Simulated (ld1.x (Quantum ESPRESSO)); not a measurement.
**Sulfur: generating and testing an ultrasoft potential**

Task: generate the file, and judge it by its errors in other configurations, its logarithmic derivatives, its ghosts and its cutoff.

Method: ld1.x (Quantum ESPRESSO) 7.5, PBE, scalar-relativistic.

### Step 1. The design

Typed settings, in words:

```json
{
  "element": "sulfur (S, Z = 16)",
  "type": "ultrasoft",
  "frozen core": "[He]",
  "valence charge": "14",
  "reference configuration": "2s2 2p6 3s2 3p4",
  "partial waves": "2s (bound): rcut 0.85, rcutus 0.95 bohr; 3s (bound): rcut 0.85, rcutus 0.95 bohr; 2p (bound): rcut 0.65, rcutus 0.75 bohr; 3p (bound): rcut 0.65, rcutus 0.75 bohr; 3d channel at 0.1 Ry: rc 0.85 bohr",
  "local potential": "the d channel",
  "core correction": "a·sin(br)/r model core inside 0.40 bohr",
  "augmentation charge": "PSQ, radius 0.55 bohr"
}
```

The outer shells as boxes (Hund's rule for the drawing; the calculation is spin-unpolarised):

```
[He] core
2s [↑↓]
2p [↑↓][↑↓][↑↓]
3s [↑↓]
3p [↑↓][↑ ][↑ ]
```

### Step 2. Generating the potential

Contents of S.in:

```
 &input
   title='S', zed=16., rel=1, dft='PBE', iswitch=3,
   config='[Ne] 3s2 3p4 3d-2',
   nld=3, rlderiv=1.05, eminld=-18.0, emaxld=5.0, deld=0.04
 /
 &inputp
   pseudotype=3, tm=.true., lloc=2,
   nlcc=.true., rcore=0.40,
   which_augfun='PSQ', rmatch_augfun=0.55,
   file_pseudopw='S.UPF', file_wfcaegen='ae.wfc', file_wfcncgen='nc.wfc', file_beta='beta', file_chi='chi', file_wfcusgen='us.wfc'
 /
5
2S  1  0   2.00   0.00  0.85  0.95  0.0
3S  2  0   2.00   0.00  0.85  0.95  0.0
2P  2  1   6.00   0.00  0.65  0.75  0.0
3P  3  1   4.00   0.00  0.65  0.75  0.0
3D  3  2  -2.00   0.10  0.85  0.85  0.0
 &test
   configts(1)='2s2 2p6 3s2 3p4'
 /
```

On the command line:

```console
$ ld1.x < S.in > S.out
```

The output, S.out (without the banner and most projector matrices):

```text
     Program LD1 v.7.5
     --------------------------- All-electron run ----------------------------

     S
     scalar relativistic calculation

     atomic number is 16.00
     dft =PBE   lsd =0 sic =0 latt =0  beta=0.20 tr2=1.0E-14
     Exchange-correlation= PBE
                           (   1   4   3   4   0   0   0)
     mesh =1151 r(mesh) =  99.72449 a.u. xmin = -7.00 dx = 0.01250
     1 Ry =  13.60569312 eV, c = 137.03599908

     n l     nl                  e(Ry)          e(Ha)          e(eV)
     1 0     1S 1( 2.00)      -176.8331       -88.4165     -2405.9365
     2 0     2S 1( 2.00)       -15.5603        -7.7802      -211.7088
     2 1     2P 1( 6.00)       -11.5030        -5.7515      -156.5061
     3 0     3S 1( 2.00)        -1.2683        -0.6342       -17.2564
     3 1     3P 1( 4.00)        -0.5151        -0.2576        -7.0088

     final scf error:  6.2E-15 reached in  25 iterations

     Etot =    -798.093270 Ry,    -399.046635 Ha,  -10858.612115 eV

     Ekin =     801.127734 Ry,     400.563867 Ha,   10899.898095 eV
     Encl =   -1902.852675 Ry,    -951.426337 Ha,  -25889.629551 eV
     Eh   =     354.564312 Ry,     177.282156 Ha,    4824.093217 eV
     Exc  =     -50.932640 Ry,     -25.466320 Ha,    -692.973876 eV

     normalization and overlap integrals

     s(1S/1S) =  1.000000  <r> =   0.0969  <r2> =    0.0126  r(max) =   0.0633
     s(2S/2S) =  1.000000  <r> =   0.4790  <r2> =    0.2731  r(max) =   0.3877
     s(2P/2P) =  1.000000  <r> =   0.4425  <r2> =    0.2449  r(max) =   0.3254
     s(3S/3S) =  1.000000  <r> =   1.6944  <r2> =    3.3424  r(max) =   1.4048
     s(3P/3P) =  1.000000  <r> =   2.0716  <r2> =    5.1763  r(max) =   1.6119

     ------------------------ End of All-electron run ------------------------

     --------------------- Generating US pseudopotential ---------------------

      Generating local pot.: lloc=2, matching radius rcloc =   0.8500

      Computing core charge for nlcc:

       r > 0.40 : true rho core
       r < 0.40 : rho core = a sin(br)/r    a=   0.22  b=   7.11

      Integrated core pseudo-charge :   0.01
      Wfc-us  2S rcutus= 0.954  Estimated cut-off energy=    60.39 Ry
      Wfc-us  3S rcutus= 0.954  Estimated cut-off energy=   127.63 Ry
      Wfc-us  2P rcutus= 0.743  Estimated cut-off energy=   149.18 Ry
      Wfc-us  3P rcutus= 0.743  Estimated cut-off energy=   284.74 Ry

     Q pseudized with Bessel functions
     Expected ecutrho=     935.0850 due to l1=  1   l2=  1

     ------------------- End of pseudopotential generation -------------------

     [... the all-electron block is printed once more ...]


     Computing logarithmic derivative in   1.04726
     Computing logarithmic derivative in   1.04726
     Computing the partial wave expansion
     R is outside the sphere for l=    0 j= 0.00
     R is outside the sphere for l=    0 j= 0.00
     R is outside the sphere for l=    1 j= 0.00
     R is outside the sphere for l=    1 j= 0.00
       no projector for channel:   2

     ---------------------- Testing the pseudopotential ----------------------

     S
     scalar relativistic calculation

     atomic number is 16.00   valence charge is 14.00
     dft =PBE   lsd =0 sic =0 latt =0  beta=0.20 tr2=1.0E-14
     mesh =1151 r(mesh) =  99.72449 xmin = -7.00 dx = 0.01250

     n l     nl             e AE (Ry)        e PS (Ry)    De AE-PS (Ry)
     1 0     2S   1( 2.00)      -15.56031      -15.55967       -0.00064
     2 1     2P   1( 6.00)      -11.50299      -11.50228       -0.00070
     2 0     3S   1( 2.00)       -1.26832       -1.26826       -0.00007
     3 1     3P   1( 4.00)       -0.51514       -0.51505       -0.00008

     eps = 2.3E-15  iter =  8

     Etot =    -798.093270 Ry,    -399.046635 Ha,  -10858.612115 eV
     Etotps =  -304.079978 Ry,    -152.039989 Ha,   -4137.218868 eV

     Ekin =     127.113035 Ry,      63.556517 Ha,    1729.460945 eV
     Encl =    -645.491783 Ry,    -322.745891 Ha,   -8782.363107 eV
     Ehrt =     208.100105 Ry,     104.050053 Ha,    2831.346169 eV
     Ecxc =     -29.385929 Ry,     -14.692964 Ha,    -399.815930 eV
     (Ecc =      -0.011221 Ry,      -0.005610 Ha,      -0.152664 eV)
     Epseu=      35.584593 Ry,      17.792297 Ha,     484.153055 eV

     ---------------------- End of pseudopotential test ----------------------
```

Run time: 1.8 s. Hardware: 1 thread of Neoverse-V1, shared host. This counts the later configuration tests of the new file too.

All-electron and pseudo partial waves u(r) = r·R(r), from the program's wave files:

```
r (bohr)    3s AE    3s PS
   0.047  -0.2182   0.2656
   0.095  -0.1240   0.5167
   0.142   0.0500   0.7252
   0.190   0.2147   0.8853
   0.237   0.3296   0.9814
   0.285   0.3928   1.0142
   0.332   0.4065   0.9846
   0.380   0.3805   0.8989
   0.427   0.3258   0.7719
   0.475   0.2489   0.6120
   0.522   0.1605   0.4401
   0.570   0.0630   0.2622
   0.617  -0.0350   0.0962
   0.665  -0.1339  -0.0572
   0.712  -0.2272  -0.1879
   0.760  -0.3170  -0.3010
   0.807  -0.3984  -0.3936
   0.855  -0.4741  -0.4735
   0.902  -0.5407  -0.5408
   0.950  -0.6012  -0.6012
   0.997  -0.6529  -0.6529
   1.045  -0.6986  -0.6986
   1.092  -0.7364  -0.7364
   1.140  -0.7682  -0.7682
   1.187  -0.7933  -0.7933
   1.235  -0.8130  -0.8130
```

### Step 3. Testing the new file in other configurations

Contents of S.test.in:

```
 &input
   title='S', zed=16., rel=1, dft='PBE', iswitch=2,
   config='[Ne] 3s2 3p4 3d-2'
 /
 &test
   file_pseudo='S.UPF', nconf=8,
   configts(1)='2s2 2p6 3s2 3p4',
   configts(2)='2s2 2p6 3s2 3p3',
   configts(3)='2s2 2p6 3s2 3p2',
   configts(4)='2s2 2p6 3s2 3p1',
   configts(5)='2s1 2p6 3s2 3p4',
   configts(6)='2s2 2p6 3s2 3p4.3',
   configts(7)='2s2 2p5 3s2 3p4',
   configts(8)='2s2 2p6 3s2 3p0'
 /
```

On the command line:

```console
$ ld1.x < S.test.in > S.test.out
```

S.test.out, the pseudopotential blocks:

```text
     ---------------------- Testing the pseudopotential ----------------------

     S
     scalar relativistic calculation

     atomic number is 16.00   valence charge is 14.00
     dft =PBE   lsd =0 sic =0 latt =0  beta=0.20 tr2=1.0E-14
     mesh =1151 r(mesh) =  99.72449 xmin = -7.00 dx = 0.01250

     n l     nl             e AE (Ry)        e PS (Ry)    De AE-PS (Ry)
     1 0     2S   1( 2.00)      -15.56031      -15.55967       -0.00064
     2 1     2P   1( 6.00)      -11.50299      -11.50228       -0.00070
     2 0     3S   1( 2.00)       -1.26832       -1.26826       -0.00007
     3 1     3P   1( 4.00)       -0.51514       -0.51505       -0.00008

     eps = 2.3E-15  iter =  8

     Etot =    -798.093271 Ry,    -399.046635 Ha,  -10858.612127 eV
     Etotps =  -304.079978 Ry,    -152.039989 Ha,   -4137.218868 eV

     Ekin =     127.113035 Ry,      63.556517 Ha,    1729.460945 eV
     Encl =    -645.491783 Ry,    -322.745891 Ha,   -8782.363107 eV
     Ehrt =     208.100105 Ry,     104.050053 Ha,    2831.346169 eV
     Ecxc =     -29.385929 Ry,     -14.692964 Ha,    -399.815930 eV
     (Ecc =      -0.011221 Ry,      -0.005610 Ha,      -0.152664 eV)
     Epseu=      35.584593 Ry,      17.792297 Ha,     484.153055 eV

     ---------------------- End of pseudopotential test ----------------------

     ---------------------- Testing the pseudopotential ----------------------

     S
     [...]
     n l     nl             e AE (Ry)        e PS (Ry)    De AE-PS (Ry)
     1 0     2S   1( 2.00)      -16.42324      -16.42202       -0.00121
     2 1     2P   1( 6.00)      -12.36778      -12.36615       -0.00163
     2 0     3S   1( 2.00)       -2.03078       -2.03076       -0.00001
     3 1     3P   1( 3.00)       -1.23448       -1.23432       -0.00015

     eps = 1.8E-15  iter =  9

     Etot =    -797.228269 Ry,    -398.614134 Ha,  -10846.843171 eV
     Etotps =  -303.215032 Ry,    -151.607516 Ha,   -4125.450682 eV
     dEtot_ae =       0.865002 Ry
     dEtot_ps =       0.864946 Ry,   Delta E=       0.000057 Ry

     [...]
     ---------------------- End of pseudopotential test ----------------------

     ---------------------- Testing the pseudopotential ----------------------

     S
     [...]
     n l     nl             e AE (Ry)        e PS (Ry)    De AE-PS (Ry)
     1 0     2S   1( 2.00)      -17.45127      -17.44928       -0.00199
     2 1     2P   1( 6.00)      -13.39944      -13.39668       -0.00276
     2 0     3S   1( 2.00)       -2.89551       -2.89571        0.00020
     3 1     3P   1( 2.00)       -2.05644       -2.05623       -0.00021

     eps = 1.2E-15  iter =  9

     Etot =    -795.590456 Ry,    -397.795228 Ha,  -10824.559602 eV
     Etotps =  -301.577296 Ry,    -150.788648 Ha,   -4103.168143 eV
     dEtot_ae =       2.502814 Ry
     dEtot_ps =       2.502682 Ry,   Delta E=       0.000132 Ry

     [...]
     ---------------------- End of pseudopotential test ----------------------

     ---------------------- Testing the pseudopotential ----------------------

     S
     [...]
     n l     nl             e AE (Ry)        e PS (Ry)    De AE-PS (Ry)
     1 0     2S   1( 2.00)      -18.62360      -18.62077       -0.00283
     2 1     2P   1( 6.00)      -14.57744      -14.57356       -0.00388
     2 0     3S   1( 2.00)       -3.83970       -3.84042        0.00071
     3 1     3P   1( 1.00)       -2.96012       -2.95995       -0.00017

     eps = 4.5E-15  iter =  9

     Etot =    -793.088429 Ry,    -396.544214 Ha,  -10790.517782 eV
     Etotps =  -299.075320 Ry,    -149.537660 Ha,   -4069.127026 eV
     dEtot_ae =       5.004842 Ry
     dEtot_ps =       5.004658 Ry,   Delta E=       0.000184 Ry

     [...]
     ---------------------- End of pseudopotential test ----------------------

     ---------------------- Testing the pseudopotential ----------------------

     S
     [...]
     n l     nl             e AE (Ry)        e PS (Ry)    De AE-PS (Ry)
     1 0     2S   1( 1.00)      -17.89839      -17.87299       -0.02541  !
     2 1     2P   1( 6.00)      -13.93706      -13.89888       -0.03818  !
     2 0     3S   1( 2.00)       -2.25851       -2.26043        0.00193
     3 1     3P   1( 4.00)       -1.40793       -1.40712       -0.00081

     eps = 6.4E-15  iter = 14

     Etot =    -781.385999 Ry,    -390.692999 Ha,  -10631.298111 eV
     Etotps =  -287.383252 Ry,    -143.691626 Ha,   -3910.048331 eV
     dEtot_ae =      16.707272 Ry
     dEtot_ps =      16.696726 Ry,   Delta E=       0.010546 Ry

     [...]
     ---------------------- End of pseudopotential test ----------------------

     ---------------------- Testing the pseudopotential ----------------------

     S
     [...]
     n l     nl             e AE (Ry)        e PS (Ry)    De AE-PS (Ry)
     1 0     2S   1( 2.00)      -15.33930      -15.33878       -0.00052
     2 1     2P   1( 6.00)      -11.28171      -11.28122       -0.00049
     2 0     3S   1( 2.00)       -1.06534       -1.06527       -0.00006
     3 1     3P   1( 4.30)       -0.32453       -0.32446       -0.00007

     eps = 1.0E-15  iter =  8

     Etot =    -798.218869 Ry,    -399.109435 Ha,  -10860.320983 eV
     Etotps =  -304.205568 Ry,    -152.102784 Ha,   -4138.927606 eV
     dEtot_ae =      -0.125599 Ry
     dEtot_ps =      -0.125590 Ry,   Delta E=      -0.000009 Ry

     [...]
     ---------------------- End of pseudopotential test ----------------------

     ---------------------- Testing the pseudopotential ----------------------

     S
     [...]
     n l     nl             e AE (Ry)        e PS (Ry)    De AE-PS (Ry)
     1 0     2S   1( 2.00)      -18.00764      -17.96630       -0.04134  !
     2 1     2P   1( 5.00)      -14.08658      -14.02595       -0.06063  !
     2 0     3S   1( 2.00)       -2.26055       -2.26602        0.00547  !
     3 1     3P   1( 4.00)       -1.41136       -1.41006       -0.00130

     eps = 2.1E-15  iter = 14

     Etot =    -785.327716 Ry,    -392.663858 Ha,  -10684.927909 eV
     Etotps =  -291.340546 Ry,    -145.670273 Ha,   -3963.890065 eV
     dEtot_ae =      12.765555 Ry
     dEtot_ps =      12.739432 Ry,   Delta E=       0.026123 Ry

     [...]
     ---------------------- End of pseudopotential test ----------------------

     ---------------------- Testing the pseudopotential ----------------------

     S
     [...]
     n l     nl             e AE (Ry)        e PS (Ry)    De AE-PS (Ry)
     1 0     2S   1( 2.00)      -19.92766      -19.92418       -0.00348
     2 1     2P   1( 6.00)      -15.88949      -15.88479       -0.00471
     2 0     3S   1( 2.00)       -4.84547       -4.84718        0.00171
     3 1     3P   1( 0.00)       -3.92855       -3.92863        0.00008

     eps = 6.8E-15  iter =  9

     Etot =    -789.648916 Ry,    -394.824458 Ha,  -10743.720824 eV
     Etotps =  -295.635683 Ry,    -147.817841 Ha,   -4022.328373 eV
     dEtot_ae =       8.444355 Ry
     dEtot_ps =       8.444296 Ry,   Delta E=       0.000059 Ry

     [...]
     ---------------------- End of pseudopotential test ----------------------
```

Energies count from the reference configuration 2s2 2p6 3s2 3p4; the error is all-electron less pseudo.

```csv
valence configuration,charge,ΔE all-electron (eV),error AE − PS (meV)
2s2 2p6 3s2 3p3,+1,11.769,+0.8
2s2 2p6 3s2 3p2,+2,34.053,+1.8
2s2 2p6 3s2 3p1,+3,68.094,+2.5
2s1 2p6 3s2 3p4,+1,227.314,+143
2s2 2p6 3s2 3p4.3,-0.3,-1.709,-0.1
2s2 2p5 3s2 3p4,+1,173.684,+355
2s2 2p6 3s2 3p0,+4,114.891,+0.8
```

### Step 4. Does it scatter like the atom?

Taken from the files of the generation run. The phase is arctan(r·u′/u) with u = r·R, unwrapped, with energies in Ry. A pole is an energy at which the radial function vanishes at the test radius. The pseudo phase is shifted by a multiple of π to meet the all-electron one at the reference energy. Levels narrower than the energy grid can be missing from the poles. The last column is the largest difference on the grid between −1 and +1 Ry.

| channel | radius (bohr) | reference (Ry) | poles AE | poles PS | window around the reference with phases within 0.05 rad (Ry) | largest difference near zero (rad) |
| --- | --- | --- | --- | --- | --- | --- |
| s | 1.05 | -1.27 | -14.85 | -14.85 | the whole range | 0.001 |
| p | 1.05 | -0.52 | -10.86 | -10.86 | the whole range | 0.000 |
| d | 1.05 | 0.10 | none | none | the whole range | 0.000 |

Phases (rad) along the scan:

```
E (Ry)    s AE    s PS    p AE    p PS
-18.00   1.164   1.166   1.297   1.297
-17.04   0.983   0.986   1.281   1.281
-16.08  -0.391  -0.387   1.259   1.259
-15.12  -1.504  -1.504   1.228   1.228
-14.16  -1.665  -1.664   1.175   1.175
-13.20  -1.729  -1.728   1.053   1.053
-12.24  -1.768  -1.767   0.396   0.397
-11.28  -1.797  -1.796  -1.416  -1.415
-10.32  -1.822  -1.821  -1.666  -1.665
 -9.36  -1.846  -1.845  -1.748  -1.748
 -8.40  -1.870  -1.869  -1.796  -1.796
 -7.44  -1.895  -1.895  -1.832  -1.832
 -6.48  -1.924  -1.923  -1.864  -1.864
 -5.52  -1.956  -1.956  -1.897  -1.897
 -4.56  -1.995  -1.994  -1.931  -1.931
 -3.60  -2.041  -2.041  -1.970  -1.970
 -2.64  -2.099  -2.099  -2.016  -2.016
 -1.68  -2.173  -2.173  -2.073  -2.073
 -0.72  -2.272  -2.272  -2.146  -2.145
  0.24  -2.408  -2.407  -2.242  -2.242
  1.20  -2.598  -2.596  -2.377  -2.377
  2.16  -2.861  -2.855  -2.569  -2.569
  3.12  -3.192  -3.179  -2.842  -2.841
  4.08  -3.535  -3.516  -3.195  -3.194
```

### Step 5. Plane-wave convergence, by spherical Bessel functions

A separate test, outside the generator: the pseudo-atom's Hamiltonian at the reference potential is diagonalised in spherical Bessel functions j_l(qr) that vanish at 20 bohr, with q² up to the cutoff.

All-electron valence levels (Ry): 2s -15.5603, 3s -1.2683, 2p -11.5030, 3p -0.5151. The lowest levels of each channel (Ry) by cutoff; the last column sums, over occupied levels, occupation times the distance from the level at 400 Ry. A positive value at high cutoff is not a bound level.

```
cutoff (Ry)      s #1     s #2      p #1     p #2    d #1    f #1  Σ f·Δε (mRy)
          8  -11.7608  -0.4560   -1.9197   0.0066  0.0706  0.1174       68810.7
         25  -15.1407  -0.8757   -7.3468  -0.1488  0.0704  0.1174       28026.9
         50  -15.5464  -1.0580  -10.5275  -0.3062  0.0703  0.1174        7137.3
        100  -15.5597  -1.2587  -11.4510  -0.4009  0.0702  0.1174         789.6
        180  -15.5603  -1.2681  -11.5013  -0.4887  0.0702  0.1174         116.8
        260  -15.5604  -1.2684  -11.5028  -0.5143  0.0702  0.1174           4.7
        400  -15.5604  -1.2684  -11.5030  -0.5151  0.0702  0.1174           0.0
```

The sum stays within 10 mRy from 260 Ry and within 1 mRy only somewhere over 300 Ry. The sum leaves out empty levels, which can need more. Ghost test: no level below the all-electron spectrum of its channel (s, p, d, f tested).

### Step 6. Outcome

```
                                                quantity                          value
               cutoffs for 10 and 1 mRy, occupied levels         260 Ry and over 300 Ry
                                            bound ghosts                     none found
                            largest test error (AE − PS)  +355 meV, for 2s2 2p5 3s2 3p4
largest phase difference near zero energy, channels read                      0.001 rad
         lowest eigenvalue of the overlap (Bessel basis)                      0.058 (s)
               density cutoff estimated by the generator                         935 Ry
```

**Reading.** By total energies transferability is fair for so large an energy: the largest error is 355 meV on 173.7 eV, for 2s2 2p5 3s2 3p4. That test lies far up in energy; among those under 40 eV, nearer to bonding, the largest error is 1.8 meV. It counts as very hard, with 260 Ry needed at the looser tolerance. The tighter tolerance needs over 300 Ry, and converged work needs a cutoff nearer that. The Bessel-basis test finds no level below the valence levels. Near zero energy the phases of the channels with partial waves agree within 0.001 rad. All of this concerns the isolated atom, not yet a solid.
